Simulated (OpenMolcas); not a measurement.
# CH3BN2 (SMILES B1N=CN1) at SSB-D (no dispersion term)/6-31G(d,p) (Cartesian functions, C-PCM heptane)

Aim: the vertical ionisation energy of CH3BN2 at SSB-D (no dispersion term)/6-31G** (Cartesian functions, C-PCM heptane), from 2 runs. 

The calculation is run with OpenMolcas 26.06.

8 further runs of the same task are left out: 8 set aside as unsound or not needed.

### Step 1. The molecule

CH3BN2 has 7 atoms, charge 0, and is taken as a singlet. As SMILES, `B1N=CN1`. The coordinates come from a GFN2-xTB relaxation.

Bond lengths: B1–N2 1.455 Å, N2–C3 1.302 Å, B1–N4 1.492 Å, C3–N4 1.378 Å, B1–H5 1.158 Å, C3–H6 1.081 Å, N4–H7 1.013 Å. Angles: B1–N2–C3 77.1°, N2–B1–N4 93.1°, N2–C3–N4 105.9°, B1–N4–C3 73.7°, N2–B1–H5 132.8°, N4–B1–H5 129.6°, N2–C3–H6 128.0°, N4–C3–H6 125.8°, B1–N4–H7 131.6°, C3–N4–H7 123.3°.

### Step 2. The charge distribution at SSB-D (no dispersion term)/6-31G(d,p) (Cartesian functions, C-PCM heptane)

run.input

```
&GATEWAY
  Coord
  7
  angstrom
  B       -0.460390       0.685860      -0.526860
  N       -1.144840       0.337180       0.708650
  C       -0.086300      -0.419810       0.740320
  N        0.864650       0.228820      -0.016640
  H       -0.825470       0.816370      -1.617780
  H        0.019030      -1.399690       1.185300
  H        1.633310      -0.248730      -0.473000
  Basis = 6-31G**
  Group = NoSym
  RF-Input
  PCM-Model
  Solvent=heptane
  Conductor
  End of RF-Input

&SEWARD

&SCF
  KSDFT = SSBD
  PrOrbitals = 1 2

&LOCALISATION
  PAO
```

Command:

```
export MOLCAS_MEM=1860
pymolcas run.input > run.log
```

What it wrote:

```text
--- Start Module: gateway ---

                                              &GATEWAY

                       available to each process: 1.9 GB of memory, 1 thread

++    Symmetry information:
      ---------------------

                    Character Table for C1

                             E
                    a        1  x, y, xy, Rz, z, xz, Ry, yz, Rx, I
--

++    Basis set information:
      ----------------------

      Basis set label: B.6-31G**.........

      Electronic valence basis set:
      ------------------
      Associated Effective Charge   5.000000 au
      Associated Actual Charge      5.000000 au
      Nuclear Model: Point charge

      Shell  nPrim  nBasis  Cartesian Spherical Contaminant
         s      10       3        X
         p       4       2        X
         d       1       1        X

      Basis set label: N.6-31G**.........

      Electronic valence basis set:
      ------------------
      Associated Effective Charge   7.000000 au
      Associated Actual Charge      7.000000 au
      Nuclear Model: Point charge

      Shell  nPrim  nBasis  Cartesian Spherical Contaminant
         s      10       3        X
         p       4       2        X
         d       1       1        X

      Basis set label: C.6-31G**.........

      Electronic valence basis set:
      ------------------
      Associated Effective Charge   6.000000 au
      Associated Actual Charge      6.000000 au
      Nuclear Model: Point charge

      Shell  nPrim  nBasis  Cartesian Spherical Contaminant
         s      10       3        X
         p       4       2        X
         d       1       1        X

      Basis set label: N.6-31G**.........

      Electronic valence basis set:
      ------------------
      Associated Effective Charge   7.000000 au
      Associated Actual Charge      7.000000 au
      Nuclear Model: Point charge

      Shell  nPrim  nBasis  Cartesian Spherical Contaminant
         s      10       3        X
         p       4       2        X
         d       1       1        X

      Basis set label: H.6-31G**.........

      Electronic valence basis set:
      ------------------
      Associated Effective Charge   1.000000 au
      Associated Actual Charge      1.000000 au
      Nuclear Model: Point charge

      Shell  nPrim  nBasis  Cartesian Spherical Contaminant
         s       4       2        X
         p       1       1        X
--

++    Molecular structure info:
      -------------------------

                    ************************************************
                    **** Cartesian Coordinates / bohr, angstrom ****
                    ************************************************

     Center  Label                x              y              z                     x              y              z
        1      B1              -0.870011       1.296088      -0.995621             -0.460390       0.685860      -0.526860
        2      N2              -2.163434       0.637178       1.339154             -1.144840       0.337180       0.708650
        3      C3              -0.163083      -0.793326       1.399002             -0.086300      -0.419810       0.740320
        4      N4               1.633952       0.432407      -0.031445              0.864650       0.228820      -0.016640
        5      H5              -1.559912       1.542716      -3.057161             -0.825470       0.816370      -1.617780
        6      H6               0.035961      -2.645031       2.239892              0.019030      -1.399690       1.185300
        7      H7               3.086509      -0.470032      -0.893840              1.633310      -0.248730      -0.473000

                    ***************************************
                    *    InterNuclear Distances / bohr    *
                    ***************************************

               1 B1            2 N2            3 C3            4 N4            5 H5            6 H6
    1 B1       0.000000
    2 N2       2.749233        0.000000
    3 C3       3.255705        2.459944        0.000000
    4 N4       2.818760        4.042352        2.603447        0.000000
    5 H5       2.187861        4.528999        5.221648        4.537456        0.000000
    6 H6       5.178972        4.052353        2.043410        4.145259        6.938502        0.000000
    7 H7       4.334003        5.811547        3.990175        1.915214        5.506390        4.884336

               7 H7
    7 H7       0.000000

                    *******************************************
                    *    InterNuclear Distances / angstrom    *
                    *******************************************

               1 B1            2 N2            3 C3            4 N4            5 H5            6 H6
    1 B1       0.000000
    2 N2       1.454831        0.000000
    3 C3       1.722845        1.301746        0.000000
    4 N4       1.491624        2.139121        1.377685        0.000000
    5 H5       1.157766        2.396643        2.763177        2.401118        0.000000
    6 H6       2.740594        2.144413        1.081326        2.193576        3.671697        0.000000
    7 H7       2.293456        3.075338        2.111509        1.013487        2.913856        2.584679

               7 H7
    7 H7       0.000000

[... 68 lines left out ...]
 ###    WARNING:  Find_Functional: Dispersion corrections are                ###
[... 20 lines left out ...]
      Nuclear repulsion energy =  101.57765535
[... 71 lines left out ...]
++ Convergence information
                                   SSBD       iterations: Energy and convergence statistics
[... 19 lines left out ...]
       Convergence after  15 Iterations
[... 3 lines left out ...]
 *                                             SCF/KS-DFT Program, Final results                                             *
 *                                                       Final Results                                                       *
[... 105 lines left out ...]
      Dipole Moment (debye):
[... 13 lines left out ...]

--- Start Module: localisation ---

                                           &LOCALISATION

                       available to each process: 1.9 GB of memory, 1 thread

 Header from vector file:

* RKS-DFT orbitals / SSBD

 PAO Cholesky localisation
 Convergence threshold:   1.0000E-08 (decomposition)
 Frozen orbitals      :      0
 Orbitals to localise :     14
 The DPAORB file has been written.
 The IPAORB file has been written.

 CPU  time for localisation procedure:      0.01 seconds

++    Molecular orbitals:
      -------------------

      Title: Final localised MO's

      Molecular orbitals for symmetry species 1: a

      Basis set list:
        1 B1     1s                 16 N2     1s                 31 C3     1s                 46 N4     1s                 61 H5     1s
        2 B1     2s                 17 N2     2s                 32 C3     2s                 47 N4     2s                 62 H5     *s
        3 B1     *s                 18 N2     *s                 33 C3     *s                 48 N4     *s                 63 H5     *px
        4 B1     2px                19 N2     2px                34 C3     2px                49 N4     2px                64 H5     *py
        5 B1     *px                20 N2     *px                35 C3     *px                50 N4     *px                65 H5     *pz
        6 B1     2py                21 N2     2py                36 C3     2py                51 N4     2py                66 H6     1s
        7 B1     *py                22 N2     *py                37 C3     *py                52 N4     *py                67 H6     *s
        8 B1     2pz                23 N2     2pz                38 C3     2pz                53 N4     2pz                68 H6     *px
        9 B1     *pz                24 N2     *pz                39 C3     *pz                54 N4     *pz                69 H6     *py
       10 B1     *200               25 N2     *200               40 C3     *200               55 N4     *200               70 H6     *pz
       11 B1     *110               26 N2     *110               41 C3     *110               56 N4     *110               71 H7     1s
       12 B1     *101               27 N2     *101               42 C3     *101               57 N4     *101               72 H7     *s
       13 B1     *020               28 N2     *020               43 C3     *020               58 N4     *020               73 H7     *px
       14 B1     *011               29 N2     *011               44 C3     *011               59 N4     *011               74 H7     *py
       15 B1     *002               30 N2     *002               45 C3     *002               60 N4     *002               75 H7     *pz

  Index Energy  Occupation Coefficients ...

    1    0.0000    2.0000         47 N4     2s     ( 0.453),    48 N4     *s     ( 0.550),

    2    0.0000    2.0000         17 N2     2s     ( 0.458),    18 N2     *s     ( 0.587),
[... 23 lines of this table left out ...]
   14    0.0000    2.0000          2 B1     2s     ( 0.208),     3 B1     *s     ( 0.190),     8 B1     2pz    (-0.302),    61 H5     1s     ( 0.321),
                                  62 H5     *s     ( 0.277),

   15   -0.0492    0.0000          6 B1     2py    (-0.347),     7 B1     *py    (-0.421),    38 C3     2pz    ( 0.407),    39 C3     *pz    ( 0.527),

   16   -0.0074    0.0000          6 B1     2py    (-0.388),     7 B1     *py    (-0.593),    22 N2     *py    ( 0.311),    62 H5     *s     ( 0.335),
[... 13 lines of this table left out ...]
   22    0.2798    0.0000          9 B1     *pz    (-2.261),    33 C3     *s     ( 2.464),    35 C3     *px    (-1.578),    37 C3     *py    ( 1.641),
                                  62 H5     *s     (-1.611),

   23    0.2964    0.0000          9 B1     *pz    ( 2.236),    18 N2     *s     (-2.414),    33 C3     *s     ( 1.459),    37 C3     *py    ( 1.473),
                                  48 N4     *s     (-1.797),    50 N4     *px    ( 1.239),    62 H5     *s     ( 1.915),

[... 11 lines of this table left out ...]
                                  34 C3     2px    (-0.580),    35 C3     *px    ( 0.710),    37 C3     *py    ( 0.613),    39 C3     *pz    (-1.004),
                                  48 N4     *s     (-0.897),

   30    0.6366    0.0000          3 B1     *s     (-1.241),     7 B1     *py    ( 0.693),    33 C3     *s     ( 0.884),    66 H6     1s     (-0.667),

   31    0.6697    0.0000         20 N2     *px    ( 0.634),    24 N2     *pz    (-0.617),    37 C3     *py    ( 0.853),    50 N4     *px    ( 1.077),
                                  67 H6     *s     ( 0.684),

   32    0.6876    0.0000          2 B1     2s     (-0.506),    20 N2     *px    ( 0.858),    33 C3     *s     (-0.718),    37 C3     *py    ( 0.729),
                                  50 N4     *px    (-0.667),    51 N4     2py    ( 0.430),    52 N4     *py    (-0.567),    67 H6     *s     ( 0.834),

   33    0.7301    0.0000         33 C3     *s     ( 2.299),    37 C3     *py    ( 3.928),    39 C3     *pz    (-2.330),    67 H6     *s     ( 2.506),

   34    0.7812    0.0000          3 B1     *s     (-1.657),     9 B1     *pz    ( 0.891),    33 C3     *s     (-0.969),    62 H5     *s     ( 1.391),
                                  72 H7     *s     ( 1.171),

   35    0.8126    0.0000          9 B1     *pz    ( 0.858),    22 N2     *py    (-0.904),    33 C3     *s     (-1.570),    50 N4     *px    (-1.147),
                                  62 H5     *s     ( 0.818),

   36    0.8455    0.0000          9 B1     *pz    ( 1.598),    33 C3     *s     (-0.825),    50 N4     *px    ( 1.128),    54 N4     *pz    (-0.967),
                                  62 H5     *s     ( 1.645),    72 H7     *s     (-1.273),

[... 27 lines of this table left out ...]
   49    1.6351    0.0000         18 N2     *s     (-1.737),    33 C3     *s     ( 2.161),    37 C3     *py    ( 1.787),    39 C3     *pz    (-1.146),
                                  48 N4     *s     (-1.168),

   50    1.7847    0.0000         18 N2     *s     ( 0.502),    33 C3     *s     (-0.663),    37 C3     *py    (-0.851),    42 C3     *101   ( 0.435),
                                  48 N4     *s     ( 0.534),

   51    1.8197    0.0000         33 C3     *s     ( 0.859),    37 C3     *py    ( 0.565),    39 C3     *pz    (-0.620),

   52    1.8817    0.0000         18 N2     *s     ( 1.027),    33 C3     *s     (-0.567),    35 C3     *px    ( 0.925),    37 C3     *py    (-0.770),
                                  50 N4     *px    (-0.809),

   53    1.9871    0.0000          3 B1     *s     (-0.636),     9 B1     *pz    (-0.616),    35 C3     *px    (-0.505),    41 C3     *110   (-0.413),
                                  48 N4     *s     ( 0.686),    50 N4     *px    (-0.507),    54 N4     *pz    ( 0.499),    59 N4     *011   (-0.424),

[... 23 lines of this table left out ...]
   65    2.6297    0.0000         18 N2     *s     (-0.733),    20 N2     *px    (-0.499),    36 C3     2py    ( 0.478),    37 C3     *py    ( 0.426),
                                  48 N4     *s     (-0.841),

   66    2.6763    0.0000         18 N2     *s     (-1.096),    33 C3     *s     ( 1.848),

   67    2.7228    0.0000         48 N4     *s     (-1.314),    50 N4     *px    ( 0.984),
[... 17 lines of this table left out ...]
   75    4.3428    0.0000         32 C3     2s     (-2.708),

--

--- Stop Module: localisation /rc=_RC_ALL_IS_WELL_ ---

.##################.
.# Happy landing! #.
.##################.

    Timing: Wall=8.00 User=6.70 System=1.27
```

Run time: 8.4 s. Hardware: 1 thread of Intel Xeon 6975P-C (Granite Rapids), shared host; peak memory 0.43 GiB.

Atomic charges (e):

```
atom  Mulliken
  B1    +0.294
  N2    -0.454
  C3    +0.210
  N4    -0.496
  H5    +0.005
  H6    +0.175
  H7    +0.265
```

(Part 1 of 2 ends here.)
